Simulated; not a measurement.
# CsAgIBr (element-swapped structure): how the settings move a single-point run, part 2 of 2

Aim: see which settings change the result for CsAgIBr (element-swapped structure), by how much, and at what cost.

Reference level DFT PBE, plane waves, PAW, scalar-relativistic, no spin polarisation. Earlier steps stand in the parts before.

**7. Comparison**

This closing draws on all 2 parts.

```csv
run,ending,energy change,pressure (GPa),gap (eV),force (eV/Å),cycles,time
reference,converged,0,2.9,2.19,0.39,7,17 s
"1: hubbard.sites [{species: Ag, l: d, u_eff: 5.0}], hubbard.double_counting fll",converged,+31.5 meV/atom (U changed: no physical gain or loss),3.2,2.61,0.38,9,26 s
"2: hubbard.sites [{species: Ag, l: d, u_eff: 1.0}], hubbard.double_counting fll",converged,+7.3 meV/atom (U changed: no physical gain or loss),3.0,2.31,0.39,9,32 s
"3: scf.algorithm direct_min, n_extra_bands 8",converged,0.0 meV/atom,2.9,2.19,0.39,7,80 s
"4: occupations.method cold, occupations.width 0.3",converged,0.0 meV/atom (σ→0),2.9,2.19,0.39,7,26 s
```

Times don't compare one to one where runs were asked for different outputs or read a saved state (see the inputs); cycles may leave out searches for a lower state.

Residual by cycle in the longest SCF loop of each run; runs are numbered as in the table. The quantity is the density residual dr2, in eV.

```csv
cycle,reference,run 1,run 2,run 3,run 4
1,0.00227,7.05,6.93,0.00259,0.00227
2,6.6e-4,1.32,1.44,0.00196,7.6e-4
3,1.3e-4,0.179,0.213,2.3e-4,1.9e-4
4,8.8e-6,0.0288,0.0373,1.6e-5,9.2e-6
5,1.7e-6,0.00249,0.00334,7.9e-7,1.7e-6
6,1.1e-7,1.3e-4,1.7e-4,7.6e-8,3.9e-7
7,9.9e-9,1.0e-5,1.5e-5,3.5e-9,3.0e-8
8,-,7.3e-7,9.8e-7,-,-
9,-,3.2e-8,5.6e-8,-,-
```

Of the converged runs whose energies compare with the reference's, none moves it noticeably. A changed U is a change of model: its shifts are not errors of convergence. The gap of the reference lacks spin-orbit coupling, though the cell holds I and Cs.

The reference has limits of its own: the structure is made up and not relaxed.

Timing: 5 timed runs behind this (inputs of 8 atoms) took 17 to 80 s of wall time each (median 26 s), on one thread of Arm Neoverse V1. Launch command: `dft run input.yaml --threads 1 --pin off --max-ram 2560MiB --backend cpu --events-out ev --progress --plain --runs-dir out`. The hosts were shared, and the program was a development build.
